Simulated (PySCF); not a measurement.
# C₇H₆ClNO: magnetic properties

Wanted: magnetic properties for C₇H₆ClNO (`C=N/C=C(/Cl)C1=CCC1=O`).

Computed with PySCF 2.14.0 and routines of our own; the level stands in each step. Atoms count from 0.

## (1) The system as given

16 atoms, charge 0, multiplicity 1; geometry from: GFN2-xTB.

## (2) Magnetic properties: GIAO BHandHLYP/pcSseg-1

What the job is given:

```
{"job": {"kind": "mag", "xc": "BHandHLYP", "basis": "pcSseg-1", "isotopologues": 0}, "charge": 0, "multiplicity": 1}
C     -2.176308    -0.514561    -1.242384
N     -2.328898     0.119977    -0.171243
C     -1.708227     1.232680     0.275332
C     -0.400704     1.326139     0.605932
Cl     0.145988     2.784665     1.398080
C      0.611602     0.330435     0.438212
C      1.924289     0.268002     0.783335
C      2.160363    -1.107271     0.211217
C      0.678358    -1.015122    -0.189567
O     -0.065765    -1.740162    -0.785409
H     -1.575014    -0.166380    -2.081493
H     -2.726726    -1.433938    -1.372440
H     -2.378975     2.044538     0.527097
H      2.586387     0.948324     1.283515
H      2.861613    -1.172885    -0.621138
H      2.384418    -1.895497     0.929542
```

With the program's defaults for keys left out, this is: GIAO BHandHLYP/pcSseg-1 magnetisability, rotational g tensor and spin-rotation constants, non-relativistic, gas phase.

Launch:

```bash
$ OMP_NUM_THREADS=1 python excited_run.py task.json out
```

One launch serves the whole session: the jobs run in the order shown.

What it wrote:

```text
coarse grid: 15096 points
cycle   1  E = -859.9196409205  dE =  2.272e+00  |g| = 7.843e-01  |ddm| = 4.076e+00
cycle   2  E = -859.7787352600  dE =  1.409e-01  |g| = 1.212e+00  |ddm| = 2.012e+00
cycle   3  E = -860.0532826550  dE = -2.745e-01  |g| = 1.066e-01  |ddm| = 1.390e+00
cycle   4  E = -860.0554146094  dE = -2.132e-03  |g| = 6.396e-02  |ddm| = 1.655e-01
cycle   5  E = -860.0563905801  dE = -9.760e-04  |g| = 1.380e-02  |ddm| = 7.542e-02
cycle   6  E = -860.0564372035  dE = -4.662e-05  |g| = 5.556e-03  |ddm| = 1.912e-02
cycle   7  E = -860.0564456322  dE = -8.429e-06  |g| = 1.722e-03  |ddm| = 7.798e-03
final grid: 144640 points
cycle   8  E = -860.1126275910  dE = -1.821e-05  |g| = 4.055e-03  |ddm| = 1.972e-02
cycle   9  E = -860.1126256524  dE =  1.939e-06  |g| = 5.269e-03  |ddm| = 9.665e-03
cycle  10  E = -860.1126316318  dE = -5.979e-06  |g| = 7.253e-04  |ddm| = 5.586e-03
cycle  11  E = -860.1126317388  dE = -1.069e-07  |g| = 1.941e-04  |ddm| = 8.358e-04
cycle  12  E = -860.1126317475  dE = -8.785e-09  |g| = 8.257e-05  |ddm| = 3.769e-04
cycle  13  E = -860.1126317495  dE = -1.945e-09  |g| = 3.140e-05  |ddm| = 9.730e-05
cycle  14  E = -860.1126317498  dE = -3.120e-10  |g| = 8.758e-06  |ddm| = 5.660e-05
converged SCF energy = -860.1126317498

Magnetisability tensor (1e-30 J/T^2)
    -1159.21       76.39       71.74
       76.39    -1178.93      180.59
       71.74      180.59    -1269.41
isotropic -1202.51   principal values   -1410.75  -1218.93   -977.86
isotropic susceptibility -72.417 1e-6 cm^3/mol

Inertial axes            a          b          c
rot. const./GHz      1.4629     1.1108     0.6427
chi total           -63.051    -70.253    -83.948
chi diamagnetic    -932.193  -1118.413  -1889.569
chi paramagnetic    869.142   1048.160   1805.621
quadrupole/D A       -9.369     12.110     -2.741
g nuclear            0.5667     0.5209     0.5369
g electronic        -0.5973    -0.5470    -0.5452
g total             -0.0306    -0.0261    -0.0083

Spin-rotation constants (kHz, H = +C I.J)
atom  isotope        aa         bb         cc
  1    14N        0.437      0.114      0.101
  4   35Cl        0.093      0.300      0.186
 10     1H       -0.134     -0.087      0.048
 11     1H        0.066     -0.067     -0.049
 12     1H        0.040     -0.014     -0.074
 13     1H        0.079     -0.024     -0.079
 14     1H       -0.139     -0.072     -0.010
 15     1H       -0.143     -0.074     -0.007
  0    13C*       0.602      0.261      0.271
  2    13C*       0.697      0.406      0.126
  3    13C*       0.575      0.295      0.121
  5    13C*       0.754      0.379      0.134
  6    13C*       0.818      0.445      0.080
  7    13C*       0.252      0.203      0.126
  8    13C*       0.708      0.563      0.148
  9    17O*      -1.240     -0.779     -0.045
* in the singly substituted isotopologue
```

Run time: 32 s. Hardware: 1 thread of Intel Xeon 6975P-C, shared host; peak memory 0.94 GiB.

From this job:

```tsv
quantity	value
magnetisability	-1203·10⁻³⁰ J/T²
molar susceptibility	-72.4·10⁻⁶ cm³/mol
rotational g (a, b, c)	-0.0306, -0.0261, -0.0083
```

## (3) Magnetic properties: GIAO KT2/ANO-RCC-VDZP

Settings changed since step 2:

```diff
@@ -1,2 +1,2 @@
-{"job": {"kind": "mag", "xc": "BHandHLYP", "basis": "pcSseg-1", "isotopologues": 0}, "charge": 0, "multiplicity": 1}
+{"job": {"kind": "mag", "xc": "KT2", "basis": "ANO-RCC-VDZP", "scf": {"aux": "def2-qzvpp-jkfit"}}, "charge": 0, "multiplicity": 1}
 C     -2.176308    -0.514561    -1.242384
```

With the program's defaults for keys left out, this is: GIAO KT2/ANO-RCC-VDZP magnetisability, rotational g tensor and spin-rotation constants, non-relativistic, gas phase.

What it wrote:

```text
final grid: 144640 points
cycle   1  E = -870.3256241142  dE =  1.714e+00  |g| = 8.666e-01  |ddm| = 6.115e+00
cycle   2  E = -868.8280774306  dE =  1.498e+00  |g| = 2.534e+00  |ddm| = 3.591e+00
cycle   3  E = -870.4076060898  dE = -1.580e+00  |g| = 5.344e-01  |ddm| = 3.382e+00
cycle   4  E = -870.4754204889  dE = -6.781e-02  |g| = 2.484e-01  |ddm| = 1.043e+00
cycle   5  E = -870.4858182203  dE = -1.040e-02  |g| = 1.576e-01  |ddm| = 5.304e-01
cycle   6  E = -870.4924588406  dE = -6.641e-03  |g| = 6.074e-02  |ddm| = 2.856e-01
cycle   7  E = -870.4933757342  dE = -9.169e-04  |g| = 2.148e-02  |ddm| = 9.242e-02
cycle   8  E = -870.4934742173  dE = -9.848e-05  |g| = 7.879e-03  |ddm| = 3.000e-02
cycle   9  E = -870.4934882018  dE = -1.398e-05  |g| = 3.265e-03  |ddm| = 1.242e-02
cycle  10  E = -870.4934905252  dE = -2.323e-06  |g| = 1.407e-03  |ddm| = 5.870e-03
cycle  11  E = -870.4934910989  dE = -5.737e-07  |g| = 3.743e-04  |ddm| = 2.176e-03
cycle  12  E = -870.4934911308  dE = -3.197e-08  |g| = 8.868e-05  |ddm| = 4.297e-04
cycle  13  E = -870.4934911326  dE = -1.737e-09  |g| = 5.279e-05  |ddm| = 1.684e-04
cycle  14  E = -870.4934911330  dE = -4.425e-10  |g| = 3.417e-05  |ddm| = 7.479e-05
cycle  15  E = -870.4934911333  dE = -3.001e-10  |g| = 6.576e-06  |ddm| = 4.642e-05
converged SCF energy = -870.4934911333

Magnetisability tensor (1e-30 J/T^2)
    -1103.68       57.51       76.46
       57.51    -1155.27      155.31
       76.46      155.31    -1214.24
isotropic -1157.73   principal values   -1345.14  -1163.98   -964.07
isotropic susceptibility -69.720 1e-6 cm^3/mol

Inertial axes            a          b          c
rot. const./GHz      1.4629     1.1108     0.6427
chi total           -62.514    -66.422    -80.224
chi diamagnetic    -930.583  -1115.694  -1887.326
chi paramagnetic    868.069   1049.272   1807.103
quadrupole/D A       -8.383     11.212     -2.829
g nuclear            0.5667     0.5209     0.5369
g electronic        -0.5966    -0.5476    -0.5456
g total             -0.0299    -0.0267    -0.0088

Spin-rotation constants (kHz, H = +C I.J)
atom  isotope        aa         bb         cc
  1    14N        0.383      0.113      0.093
  4   35Cl        0.115      0.306      0.187
 10     1H       -0.122     -0.083      0.048
 11     1H        0.067     -0.068     -0.047
 12     1H        0.037     -0.007     -0.073
 13     1H        0.079     -0.016     -0.081
 14     1H       -0.137     -0.069     -0.006
 15     1H       -0.141     -0.071     -0.004
  0    13C*       0.537      0.243      0.241
  2    13C*       0.598      0.382      0.124
  3    13C*       0.488      0.290      0.122
  5    13C*       0.653      0.359      0.139
  6    13C*       0.700      0.421      0.078
  7    13C*       0.240      0.198      0.125
  8    13C*       0.643      0.508      0.146
  9    17O*      -1.087     -0.675     -0.066
* in the singly substituted isotopologue
```

It took 1.8 min on 1 thread of Intel Xeon 6975P-C, shared host; peak memory 0.75 GiB.

From this job:

```tsv
quantity	value
magnetisability	-1158·10⁻³⁰ J/T²
molar susceptibility	-69.7·10⁻⁶ cm³/mol
rotational g (a, b, c)	-0.0299, -0.0267, -0.0088
```

## (4) Magnetic properties side by side

```tsv
level	ξ (10⁻³⁰ J/T²)	g(a)	g(b)	gap (eV)	functions	time
GIAO BHandHLYP/pcSseg-1	-1203	-0.0306	-0.0261	6.32	207	32 s
GIAO KT2/ANO-RCC-VDZP	-1158	-0.0299	-0.0267	2.54	174	1.8 min
```

## (5) Outcome

| quantity | value |
| --- | --- |
| magnetisability (step 2, GIAO BHandHLYP/pcSseg-1) | -1203·10⁻³⁰ J/T² |
| molar susceptibility (step 2, GIAO BHandHLYP/pcSseg-1) | -72.4·10⁻⁶ cm³/mol |
| rotational g (a, b, c) (step 2, GIAO BHandHLYP/pcSseg-1) | -0.0306, -0.0261, -0.0083 |
| magnetisability over the levels | -1203 to -1158·10⁻³⁰ J/T² |

In words: The magnetisability spreads by 3.8 % over 2 levels, from GIAO BHandHLYP/pcSseg-1 (32 s) to GIAO KT2/ANO-RCC-VDZP (1.8 min); the runs took 32 s to 1.8 min. Two levels can agree by chance, so this spread shows no convergence. Vibrational averaging and real surroundings are missing from these values.
